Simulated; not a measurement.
# H3O2PSi, SMILES OP1O[SiH2]1: a short molecular-dynamics run

Run with an electronic-structure code, Python API.

The script, `md_h3o2psi.py`:
```python
"""A short Born-Oppenheimer trajectory of H3O2PSi."""

import dft as az
import numpy as np


def main() -> None:
    system = (
        az.Crystal.molecule()
        .atom("O", (-1.5122, 0.0353, -1.0683))
        .atom("P", (-0.0949, -0.5764, -1.277))
        .atom("O", (0.0809, -0.9638, 0.2074))
        .atom("Si", (1.0271, 0.1703, 0.9832))
        .atom("H", (-2.0807, -0.5039, -0.5006))
        .atom("H", (0.2598, 1.484, 1.0935))
    )

    base = (
        system.calculation()
        .basis(gaussian="def2-SVP")
        .functional("blyp")
        .md("nve", timestep=0.5, steps=40, temperature=200, initial_velocities="maxwell_boltzmann", seed=89)
    )
    frames = []
    base.session().plan().execute(on_event=lambda e: frames.append(e["data"]) if e["event"] == "md_step" else None)
    print("t (fs)   E_pot (eV)      E_kin (eV)   T (K)   d(0-1) (A)")
    for f in frames[::1]:
        xyz = np.array(f["positions_ang"])
        print(f"{f['time_fs']:6.2f} {f['lagrangian_ev']:14.5f} {f['e_kin_ev']:10.5f} {f['temperature_k']:8.1f} {np.linalg.norm(xyz[0] - xyz[1]):9.4f}")
    kept = np.array([f["conserved_ev"] for f in frames])
    print(f"conserved energy moves by at most {1000 * np.ptp(kept):.3f} meV")


if __name__ == "__main__":
    main()
```

Output of `python md_h3o2psi.py`:
```text
t (fs)   E_pot (eV)      E_kin (eV)   T (K)   d(0-1) (A)
  0.00   -21281.90308    0.10341    200.0    1.5577
  0.50   -21281.91214    0.11261    217.8    1.5591
  1.00   -21281.93390    0.13447    260.1    1.5613
  1.50   -21281.96984    0.17038    329.5    1.5642
  2.00   -21282.01937    0.21971    424.9    1.5678
  2.50   -21282.07938    0.27942    540.4    1.5721
  3.00   -21282.14520    0.34495    667.2    1.5771
  3.50   -21282.21220    0.41174    796.3    1.5827
  4.00   -21282.27712    0.47657    921.7    1.5889
  4.50   -21282.33855    0.53801   1040.6    1.5956
  5.00   -21282.39650    0.59600   1152.7    1.6029
  5.50   -21282.45163    0.65117   1259.4    1.6107
  6.00   -21282.50449    0.70402   1361.6    1.6189
  6.50   -21282.55496    0.75443   1459.1    1.6275
  7.00   -21282.60204    0.80141   1550.0    1.6364
  7.50   -21282.64398    0.84322   1630.9    1.6455
  8.00   -21282.67868    0.87782   1697.8    1.6548
  8.50   -21282.70441    0.90352   1747.5    1.6641
  9.00   -21282.72053    0.91972   1778.8    1.6735
  9.50   -21282.72798    0.92733   1793.5    1.6828
 10.00   -21282.72906    0.92859   1796.0    1.6919
 10.50   -21282.72641    0.92607   1791.1    1.7008
 11.00   -21282.72176    0.92141   1782.1    1.7095
 11.50   -21282.71500    0.91454   1768.8    1.7178
 12.00   -21282.70446    0.90385   1748.1    1.7259
 12.50   -21282.68806    0.88736   1716.2    1.7336
 13.00   -21282.66455    0.86386   1670.8    1.7410
 13.50   -21282.63417    0.83357   1612.2    1.7481
 14.00   -21282.59853    0.79808   1543.5    1.7548
 14.50   -21282.55999    0.75968   1469.3    1.7611
 15.00   -21282.52092    0.72072   1393.9    1.7671
 15.50   -21282.48314    0.68300   1321.0    1.7726
 16.00   -21282.44757    0.64743   1252.2    1.7778
 16.50   -21282.41424    0.61406   1187.6    1.7825
 17.00   -21282.38243    0.58219   1126.0    1.7867
 17.50   -21282.35112    0.55084   1065.4    1.7905
 18.00   -21282.31952    0.51926   1004.3    1.7938
 18.50   -21282.28771    0.48754    942.9    1.7966
 19.00   -21282.25696    0.45696    883.8    1.7988
 19.50   -21282.22964    0.42982    831.3    1.8005
 20.00   -21282.20843    0.40873    790.5    1.8017
conserved energy moves by at most 1.460 meV
```

The input holds a mistake (an atom is missing), so what it prints is no property of H3O2PSi. The trajectory is only some femtoseconds long, so its temperature is not equilibrated; where the script doesn't relax first, it starts from a rough generated geometry. The temperature counts the internal degrees of freedom alone. Wall time of the script: 2.2 min on 1 thread of Arm Neoverse V1, with other jobs on the host, peak memory 0.21 GiB.

(Lines on the test bed's own set-up are left out of the output.)
